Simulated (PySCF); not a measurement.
# BrLi (SMILES [Li][Br]): B2PLYP/STO-3G

Aim: the energy change on altering one bond length of BrLi at B2PLYP/STO-3G, from 2 runs. 

Program for the calculation: PySCF 2.14.0.

### Step 1. Starting point

BrLi has 2 atoms, charge 0, and is taken as a singlet. SMILES: `[Li][Br]`. The shape is that of a PBE0-D4/def2-TZVP optimisation.

Bond lengths: Li1–Br2 2.172 Å.

### Step 2. A single-point energy at B2PLYP/STO-3G

The input, start.xyz:

```xyz
2

Li    -0.910300     0.277700    -0.476100
Br     0.939700    -0.337900     0.480100
```

The input, run.py:

```python
from pyscf import gto, dft, mp

molecule = gto.M(
    atom='start.xyz',
    basis='sto-3g',
    verbose=3,
    max_memory=1860,
)

myscf = dft.RKS(molecule, xc='0.53*HF + 0.47*B88, 0.73*LYP')
myscf.conv_tol = 1e-10
myscf.grids.level = 5
myscf.kernel()
if not myscf.converged:
    myscf = myscf.newton().run(myscf.mo_coeff, myscf.mo_occ)

pt = mp.MP2(myscf, frozen=9).run()
e_final = myscf.e_tot + 0.27 * pt.e_corr
print('PT2 part  %.8f' % (0.27 * pt.e_corr))
print(f'total energy: {e_final:.8f} hartree')
```

On the command line:

```bash
$ OMP_NUM_THREADS=1 python run.py
```

The program printed:

```text
converged SCF energy = -2553.14216106831
E(RMP2) = -2553.16822761787  E_corr = -0.0260665495573273
E(SCS-RMP2) = -2553.1680049364  E_corr = -0.0258438680915419
PT2 part  -0.00703797
total energy: -2553.14919904 hartree
```

Run time: 1.5 s. Hardware: 1 thread of Arm Neoverse V2, shared host; peak memory 0.19 GiB.

### Step 3. The distorted shape, same level

The input, run.py:

```python
from pyscf import gto, dft, mp

system = gto.M(
    atom='Li -2.390340 0.770193 -1.241081; Br 0.939700 -0.337900 0.480100',
    verbose=3,
    spin=0,
    max_memory=1860,
    basis='sto-3g',
    charge=0,
)

calc0 = dft.RKS(system)
calc0.xc = '0.53*HF + 0.47*B88, 0.73*LYP'
calc0.grids.level = 5
calc0.conv_tol = 1e-10
calc0.kernel()
if not calc0.converged:
    calc0 = calc0.newton().run(calc0.mo_coeff, calc0.mo_occ)

pt = mp.MP2(calc0, frozen=9).run()
e_final = calc0.e_tot + 0.27 * pt.e_corr
print('PT2 part  %.8f' % (0.27 * pt.e_corr))
print(f'total energy: {e_final:.8f} hartree')
```

On the command line:

```bash
$ OMP_NUM_THREADS=1 python run.py
```

The program printed:

```text
converged SCF energy = -2552.97457891463
E(RMP2) = -2553.02784896092  E_corr = -0.0532700462901032
E(SCS-RMP2) = -2553.03687181843  E_corr = -0.06229290380351
PT2 part  -0.01438291
total energy: -2552.98896183 hartree
```

It took 2.2 s on 1 thread of Arm Neoverse V2, shared host; peak memory 0.19 GiB.

### Step 4. Outcome

Level: B2PLYP/STO-3G, 9 core orbitals frozen.

| quantity | value |
| --- | --- |
| first shape: total energy | -2553.14920 Eh |
| first shape: dipole moment | 4.14 D |
| first shape: HOMO energy (SCF part's orbitals) | -5.90 eV |
| first shape: LUMO energy (SCF part's orbitals) | 0.41 eV |
| first shape: HOMO–LUMO gap (SCF part's orbitals) | 6.31 eV |
| distorted shape: total energy | -2552.98896 Eh |
| distorted shape: dipole moment | 7.74 D |
| distorted shape: HOMO energy (SCF part's orbitals) | -4.02 eV |
| distorted shape: LUMO energy (SCF part's orbitals) | -0.95 eV |
| distorted shape: HOMO–LUMO gap (SCF part's orbitals) | 3.07 eV |
| energy change with the Li1–Br2 bond stretched from 2.172 to 3.909 Å | 4.360 eV |

What this shows: One bond (distorted shape) is far stretched, which a spin-restricted single reference describes badly; perturbation theory on it can break down and give far too much correlation. With the Li1–Br2 bond stretched from 2.172 to 3.909 Å the energy rises by 4.36 eV (101 kcal/mol). The first shape isn't relaxed at this level, so the change isn't measured from a minimum. A restricted reference can't describe the breaking bond well at this length.
